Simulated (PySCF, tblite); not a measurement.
# C₇H₇BF₃P: geometry, infrared bands and NMR shifts

Aim: predict the infrared bands and NMR shifts of C₇H₇BF₃P (`F[B-](F)(F)[P+]12C=CC(C=C1)C=C2`).

Programs: tblite 0.8.0 and PySCF 2.14.0, with density-fitted response routines of our own. Each step states its level of theory. These are calculated values for one molecule in the gas phase, unless marked as measured. Atoms count from 0, in the outputs and in this text.

**1. The molecule as given**

19 atoms, charge 0, multiplicity 1; geometry from: force field or distance geometry start.

Bonds of the start (Å): F0–B1 1.48, B1–F2 1.48, B1–F3 1.47, B1–P4 1.76, P4–C5 1.83, C5–C6 1.36, C6–C7 1.52, C7–C8 1.53, C8–C9 1.35, C7–C10 1.53, C10–C11 1.36, C9–P4 1.83, C11–P4 1.83, C5–H12 1.05, C6–H13 1.08, C7–H14 1.09, C8–H15 1.08, C9–H16 1.05, C10–H17 1.08, C11–H18 1.05.

**2. Relaxing the molecule with GFN2-xTB**

Job settings and geometry (Å):

```
{"job": {"kind": "relax", "xc": "GFN2-xTB", "basis": "xTB"}, "charge": 0, "multiplicity": 1}
F      2.343100    -2.303000     1.290000
B      2.393200    -1.033400     0.537700
F      3.275600    -0.173100     1.358200
F      3.191100    -1.334100    -0.664600
P      0.811600    -0.353200     0.194100
C      0.567400     1.454400     0.300100
C     -0.703800     1.825900    -0.003300
C     -1.688000     0.737800    -0.389100
C     -1.131000    -0.030000    -1.590200
C      0.091400    -0.597300    -1.472700
C     -1.782400    -0.259200     0.761300
C     -0.637800    -0.870200     1.180100
H      1.327200     2.124800     0.581000
H     -0.997900     2.860100     0.037700
H     -2.649900     1.212200    -0.608300
H     -1.702900    -0.112500    -2.497500
H      0.585100    -1.112500    -2.242600
H     -2.723200    -0.479500     1.244400
H     -0.578600    -1.548000     1.976400
```

The run is started by

```sh
$ OMP_NUM_THREADS=1 python probes_run.py task.json out
```

The driver reads the jobs from task.json and runs them one after another.

Standard output:

```text
step      E/eV     max force
  0    -994.36748    7.507
  1    -995.17607    2.738
  2    -995.41219    1.388
  3    -995.46853    0.448
  4    -995.49182    0.353
  5    -995.51551    0.423
  6    -995.52901    0.381
  7    -995.54068    0.350
  8    -995.55102    0.313
  9    -995.56134    0.263
 10    -995.56782    0.164
 11    -995.57083    0.134
 12    -995.57354    0.152
 13    -995.57685    0.208
 14    -995.57997    0.174
 15    -995.58181    0.082
 16    -995.58263    0.059
 17    -995.58323    0.101
 18    -995.58395    0.123
 19    -995.58447    0.079
 20    -995.58464    0.019
 21    -995.58468    0.013
 22    -995.58469    0.011
 23    -995.58471    0.009
```

Along the way:

```
step  energy from step 0 (eV)  largest force (eV/Å)
   0                   0.0000                7.5069
   1                  -0.8086                2.7381
   2                  -1.0447                1.3876
   3                  -1.1010                0.4476
   4                  -1.1243                0.3534
   5                  -1.1480                0.4228
   6                  -1.1615                0.3813
   7                  -1.1732                0.3502
   8                  -1.1835                0.3129
   9                  -1.1939                0.2626
  10                  -1.2003                0.1644
  11                  -1.2034                0.1343
  12                  -1.2061                0.1523
  13                  -1.2094                0.2079
  14                  -1.2125                0.1745
  15                  -1.2143                0.0815
  16                  -1.2151                0.0591
  17                  -1.2157                0.1005
  18                  -1.2165                0.1228
  19                  -1.2170                0.0789
  20                  -1.2172                0.0193
  21                  -1.2172                0.0127
  22                  -1.2172                0.0106
  23                  -1.2172                0.0094
```

Close pairs (by a distance rule), those that changed most:

```
   bond  before (Å)  after (Å)  change (Å)
  B1–P4       1.756      2.142      +0.386
  B1–F2       1.481      1.349      -0.131
  F0–B1       1.477      1.349      -0.127
  B1–F3       1.474      1.350      -0.124
C10–C11       1.363      1.324      -0.040
  C5–C6       1.359      1.324      -0.035
C11–H18       1.047      1.077      +0.030
  C8–C9       1.353      1.324      -0.029
```

The next job starts from the end point, and lists it.

**3. Infrared spectrum with GFN2-xTB**

Job settings and geometry (Å):

```
{"job": {"kind": "ir", "xc": "GFN2-xTB", "basis": "xTB"}, "charge": 0, "multiplicity": 1}
F      2.440715    -2.311086     1.292709
B      2.725775    -1.180398     0.613824
F      3.339030    -0.226425     1.344626
F      3.260364    -1.380640    -0.609023
P      0.800921    -0.342636     0.188995
C      0.499414     1.450701     0.289583
C     -0.734954     1.820833    -0.012068
C     -1.731242     0.749137    -0.394808
C     -1.154992     0.006941    -1.580414
C      0.033819    -0.559625    -1.448196
C     -1.796322    -0.231342     0.755377
C     -0.676592    -0.823660     1.138942
H      1.299980     2.110321     0.579233
H     -1.077161     2.843129    -0.001468
H     -2.709122     1.171483    -0.620291
H     -1.741744    -0.027315    -2.484140
H      0.555259    -1.114238    -2.210105
H     -2.757078    -0.405004     1.212551
H     -0.585876    -1.540926     1.937211
```

Standard output:

```text
mode    cm-1     km/mol
  1      13.6      0.00
  2      21.5      0.50
  3      23.0      0.50
  4     154.9     10.57
  5     211.0      0.47
  6     211.1      0.46
  7     326.8      0.26
  8     327.2      0.26
  9     370.1      0.00
 10     397.8     14.34
 11     397.8     14.31
 12     415.4      0.09
 13     415.5      0.09
 14     474.6    185.83
 15     530.9    335.24
 16     578.3      8.57
 17     578.4      8.62
 18     702.7      0.02
 19     735.3     15.28
 20     735.4     15.25
 21     742.7      1.80
 22     782.8     51.00
 23     783.0     29.96
 24     784.2    361.67
 25     849.6      7.27
 26     853.0      0.02
 27     858.4      2.20
 28     858.5      2.21
 29     910.0      0.02
 30     987.6      2.68
 31     988.2      2.73
 32    1094.0      2.05
 33    1102.1      5.40
 34    1102.6      5.13
 35    1133.1    344.10
 36    1134.3    344.68
 37    1227.4      2.55
 38    1227.6      2.56
 39    1247.5      2.60
 40    1247.9      2.66
 41    1259.4      3.99
 42    1608.8     11.35
 43    1609.1     11.34
 44    1671.4     19.08
 45    3009.1     18.18
 46    3084.5     14.61
 47    3084.7     14.43
 48    3086.1     17.70
 49    3100.8      5.11
 50    3102.3      5.70
 51    3102.4      5.61
```

Which atoms move in the most intense modes:

```csv
cm⁻¹,km/mol,atoms
475,185.8,"P4 35 %, B1 13 %"
531,335.2,B1 47 %
783,51.0,"H12 20 %, H18 20 %, P4 13 %, C9 13 %"
783,30.0,"H16 27 %, P4 14 %, C5 12 %, C11 12 %"
784,361.7,"F3 25 %, F0 25 %, F2 25 %, B1 17 %"
1133,344.1,"B1 72 %, F3 17 %"
1134,344.7,"B1 72 %, F2 16 %"
1671,19.1,"C6 18 %, C8 18 %, C10 18 %, C5 14 %"
```

**4. NMR shieldings: PBE0/pcSseg-1**

Settings changed since step 3:

```diff
@@ -1,2 +1,2 @@
-{"job": {"kind": "ir", "xc": "GFN2-xTB", "basis": "xTB"}, "charge": 0, "multiplicity": 1}
+{"job": {"kind": "nmr", "xc": "PBE0", "basis": "pcSseg-1"}, "charge": 0, "multiplicity": 1}
 F      2.440715    -2.311086     1.292709
```

Level: GIAO PBE0/pcSseg-1 NMR shielding, non-relativistic, gas phase.

Standard output:

```text
coarse grid: 17912 points
cycle   1  E = -935.7515968208  dE =  2.042e+00  |g| = 8.622e-01  |ddm| = 4.243e+00
cycle   2  E = -935.6717396410  dE =  7.986e-02  |g| = 1.166e+00  |ddm| = 1.417e+00
cycle   3  E = -935.8799474160  dE = -2.082e-01  |g| = 4.506e-02  |ddm| = 7.567e-01
cycle   4  E = -935.8802871479  dE = -3.397e-04  |g| = 2.400e-02  |ddm| = 7.032e-02
cycle   5  E = -935.8804031836  dE = -1.160e-04  |g| = 9.173e-03  |ddm| = 3.208e-02
cycle   6  E = -935.8804214661  dE = -1.828e-05  |g| = 4.401e-03  |ddm| = 1.500e-02
cycle   7  E = -935.8804262242  dE = -4.758e-06  |g| = 1.035e-03  |ddm| = 4.351e-03
final grid: 174008 points
cycle   8  E = -935.9642124163  dE = -7.080e-05  |g| = 9.364e-03  |ddm| = 5.010e-02
cycle   9  E = -935.9642033642  dE =  9.052e-06  |g| = 1.134e-02  |ddm| = 1.941e-02
cycle  10  E = -935.9642332423  dE = -2.988e-05  |g| = 5.955e-04  |ddm| = 1.163e-02
cycle  11  E = -935.9642333109  dE = -6.863e-08  |g| = 2.349e-04  |ddm| = 9.262e-04
cycle  12  E = -935.9642333168  dE = -5.941e-09  |g| = 1.583e-04  |ddm| = 3.044e-04
cycle  13  E = -935.9642333229  dE = -6.078e-09  |g| = 3.730e-05  |ddm| = 1.569e-04
cycle  14  E = -935.9642333232  dE = -3.383e-10  |g| = 8.650e-06  |ddm| = 4.561e-05
converged SCF energy = -935.9642333232

GIAO shielding tensors (ppm)
atom      isotropic    diamagn.    paramagn.     s11        s22        s33       span
  0 F      301.307     466.691    -165.384    246.689    290.899    366.333    119.643
  1 B       99.828     185.056     -85.229     88.173    105.599    105.710     17.537
  2 F      301.417     466.634    -165.217    247.146    290.862    366.243    119.097
  3 F      301.081     466.807    -165.726    246.486    290.385    366.372    119.885
  4 P      406.839     968.655    -561.816    359.087    430.546    430.883     71.795
  5 C       45.714     258.655    -212.940    -83.733     53.039    167.836    251.569
  6 C       26.157     253.189    -227.032   -115.290     29.411    164.350    279.640
  7 C      130.803     255.419    -124.616     92.393    149.907    150.111     57.718
  8 C       26.172     253.188    -227.015   -115.298     29.474    164.341    279.640
  9 C       45.520     258.687    -213.166    -84.155     52.898    167.818    251.973
 10 C       26.136     253.168    -227.032   -115.331     29.377    164.362    279.694
 11 C       45.639     258.666    -213.027    -83.894     52.982    167.830    251.724
 12 H       24.342      31.502      -7.159     22.183     23.173     27.671      5.488
 13 H       23.806      31.283      -7.476     21.980     22.873     26.566      4.586
 14 H       26.393      33.901      -7.508     24.128     24.141     30.910      6.781
 15 H       23.810      31.296      -7.486     21.985     22.872     26.574      4.589
 16 H       24.325      31.522      -7.197     22.159     23.114     27.701      5.541
 17 H       23.809      31.282      -7.473     21.987     22.871     26.568      4.582
 18 H       24.337      31.503      -7.167     22.187     23.148     27.675      5.487
```

It took 55 s on 1 thread of Arm Neoverse V1, shared host; peak memory 1 GiB.

Shifts follow as δ = σ(reference) − σ, with reference shieldings (ppm) from runs at the same level and on the same kind of geometry: 1H TMS 31.72, 13C TMS 186.9, 19F CFCl3 170.9, 31P H3PO4 318.4, 11B BF3·OEt2 100.1. The references are single molecules in the gas phase, so shifts against H2O, NH3, PH3, H3PO4 or CFCl3 are not on the usual liquid scales and can be off by tens of ppm. Atoms listed in one row are averaged.

| atoms | environment | σ (ppm) | δ (ppm) | δ scaled to CDCl3 |
| --- | --- | --- | --- | --- |
| C6, C8, C10 | alkene CH | 26.2 | 160.8 | 155.0 |
| C5, C9, C11 | alkene CH | 45.6 | 141.3 | 136.0 |
| C7 | allylic sp3 CH | 130.8 | 56.1 | 52.9 |
| H13, H15, H17 | hydrogen on an alkene CH | 23.81 | 7.91 | 7.56 |
| H12, H16, H18 | hydrogen on an alkene CH | 24.33 | 7.38 | 7.07 |
| H14 | hydrogen on an allylic sp3 CH | 26.39 | 5.32 | 5.12 |
| F0, F2, F3 | fluorine bonded to B | 301.3 | -130.3 | – |
| B1 | boron bonded to 3 F, P | 99.8 | 0.2 | – |
| P4 | phosphorus bonded to 3 C, B, in a 6-membered ring | 406.8 | -88.5 | – |

The scaled column applies a straight-line fit of computed shieldings to shifts measured in CDCl3, and one for carbons that bear F (root-mean-square error 0.16 ppm for H, 1.9 ppm for C).

Charges from the same density, by scheme (e):

```csv
atoms,Mulliken,IAO,Hirshfeld,ESP fit
"F0, F2, F3",-0.35,-0.38,-0.20,-0.37
B1,0.92,0.67,0.20,0.75
P4,0.37,0.81,0.33,0.36
"C5, C9, C11",-0.30,-0.35,-0.09,-0.23
"C6, C8, C10",0.06,-0.11,-0.02,-0.25
C7,-0.42,-0.15,-0.02,0.34
```

Mayer bond orders: F0–B1 0.99, B1–F2 1.00, B1–F3 0.99, B1–P4 0.30, P4–C5 0.95, C5–C6 1.85, C6–C7 0.98, C7–C8 0.98, C8–C9 1.85, C7–C10 0.98, C10–C11 1.85, C9–P4 0.95, C11–P4 0.95.

Ring of atoms P4, C5, C6, C7, C8, C9: NICS(0) -2.9, NICS(1) -5.0, NICS(1)zz -6.7 ppm (means of both faces).

Ring of atoms P4, C5, C6, C7, C10, C11: NICS(0) -2.9, NICS(1) -5.0, NICS(1)zz -6.7 ppm (means of both faces).

**5. Results**

| quantity | value |
| --- | --- |
| strongest single infrared mode (GFN2-xTB) | 784 cm⁻¹, 362 km/mol |
| zero-point energy (GFN2-xTB) | 79.0 kcal/mol |
| 13C shifts against TMS (PBE0/pcSseg-1, means over atoms taken as alike) | 160.8, 141.3, 56.1 ppm |
| 1H shifts against TMS (PBE0/pcSseg-1, means over atoms taken as alike) | 7.91, 7.38, 5.32 ppm |
| 19F shifts against CFCl3 (PBE0/pcSseg-1, means over atoms taken as alike) | -130.3 ppm |
| 11B shifts against BF3·OEt2 (PBE0/pcSseg-1) | 0.2 ppm |
| 31P shifts against H3PO4 (PBE0/pcSseg-1) | -88.5 ppm |

Over 23 steps the energy fell by 1.217 eV; of the close pairs, B1–P4 changed most, 1.756 to 2.142 Å. No mode is imaginary among the 51: a minimum at this level. GFN2-xTB is a fitted tight-binding method: band positions and strengths are rough. Its intensities can rank the bands wrongly. At PBE0/pcSseg-1: The widest tensor belongs to C6, C8, C10: span 280 ppm, with a paramagnetic part of -227 ppm.
